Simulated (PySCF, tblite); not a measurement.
**C3H12GeOSi3: geometry, infrared bands and NMR shifts**

What infrared bands and NMR shifts should C3H12GeOSi3 (`C#C[SiH2][Si@]([SiH3])([GeH3])OC`) show?

Programs: tblite 0.8.0 and PySCF 2.14.0, with density-fitted response routines of our own. Each step states its level of theory. These are calculated values for one molecule in the gas phase, unless marked as measured. Atoms are numbered from 0 throughout.

**1. Starting geometry**

20 atoms, charge 0, multiplicity 1; geometry from: force field or distance geometry start.

Bonds of the start (Å): C0–C1 1.21, C1–Si2 1.82, Si2–Si3 2.23, Si3–Si4 2.26, Si3–Ge5 2.29, Si3–O6 1.70, O6–C7 1.37, C0–H8 1.07, Si2–H9 1.50, Si2–H10 1.45, Si4–H11 1.45, Si4–H12 1.47, Si4–H13 1.50, Ge5–H14 1.55, Ge5–H15 1.56, Ge5–H16 1.57, C7–H17 1.08, C7–H18 1.12, C7–H19 1.13.

**2. Relaxing the molecule with GFN2-xTB**

The job: settings as JSON, then the geometry in Å.

```
{"job": {"kind": "relax", "xc": "GFN2-xTB", "basis": "xTB"}, "charge": 0, "multiplicity": 1}
C     -1.628400     3.370800     0.736900
C     -1.429600     2.480400    -0.063700
Si    -1.121100     1.113800    -1.219700
Si     0.072900    -0.529100    -0.302300
Si    -1.200900    -2.381200    -0.569900
Ge     0.321900    -0.264400     1.960500
O      1.518000    -0.852400    -1.132200
C      2.637700    -0.241500    -0.624200
H     -1.834100     4.152700     1.433100
H     -2.446400     0.592400    -1.694800
H     -0.433200     1.611800    -2.392800
H     -0.534400    -3.581800    -0.112900
H     -2.458600    -2.080100     0.128200
H     -1.518300    -2.416000    -2.030500
H      0.069200     1.219400     2.334700
H      1.750500    -0.708300     2.406500
H     -0.760700    -1.138100     2.679400
H      2.467000     0.605900     0.031100
H      3.270100     0.062100    -1.501500
H      3.253200    -1.005900    -0.069100
```

Launch:

```
OMP_NUM_THREADS=1 python probes_run.py task.json out
```

One launch serves the whole session: the jobs run in the order shown.

**Question.** This job is followed by: GFN2-xTB harmonic vibrations, gas phase; GIAO PBE0/pcSseg-1 NMR shielding, non-relativistic, gas phase. Predict these results of the whole session: strongest single infrared mode (GFN2-xTB); zero-point energy (GFN2-xTB); 13C shifts against TMS (PBE0/pcSseg-1); 1H shifts against TMS (PBE0/pcSseg-1, means over atoms taken as alike); 29Si shifts against TMS (PBE0/pcSseg-1); 73Ge shifts against GeMe4 (PBE0/pcSseg-1); 17O shifts against H2O (PBE0/pcSseg-1).

**Answer**, as computed:

| quantity | value |
| --- | --- |
| strongest single infrared mode (GFN2-xTB) | 769 cm⁻¹, 738 km/mol |
| zero-point energy (GFN2-xTB) | 76.5 kcal/mol |
| 13C shifts against TMS (PBE0/pcSseg-1) | 108.0, 84.2, 56.1 ppm |
| 1H shifts against TMS (PBE0/pcSseg-1, means over atoms taken as alike) | 4.82, 4.26, 3.61, 3.53, 3.46, 2.01 ppm |
| 29Si shifts against TMS (PBE0/pcSseg-1) | 8.8, -104.9, -110.0 ppm |
| 73Ge shifts against GeMe4 (PBE0/pcSseg-1) | -383 ppm |
| 17O shifts against H2O (PBE0/pcSseg-1) | -13.8 ppm |

The optimisation took 181 steps and gained 0.806 eV; among the close pairs (by a distance rule), Si2–Si3 changed most, from 2.229 to 2.353 Å. The lowest mode is slightly imaginary (7i cm⁻¹), a soft motion within the noise of the Hessian, so the minimum is not strictly shown. The strongest single mode, at 769 cm⁻¹, has its largest shares on H11, H13 and H12 (the list is cut at 3 atoms). Unscaled tight-binding wavenumbers are off by several per cent, some by more. Its intensities can rank the bands wrongly. At PBE0/pcSseg-1: The widest tensor belongs to C1: span 280 ppm, with a paramagnetic part of -159 ppm. Spin-orbit coupling is left out, which matters for shieldings and couplings at and beside the heavy atoms.

Wall times with 20 atoms in the input: PBE0/pcSseg-1 NMR shielding in PySCF, 74 s, on one thread of Arm Neoverse V1. The hosts were shared with other jobs, which can slow a run.
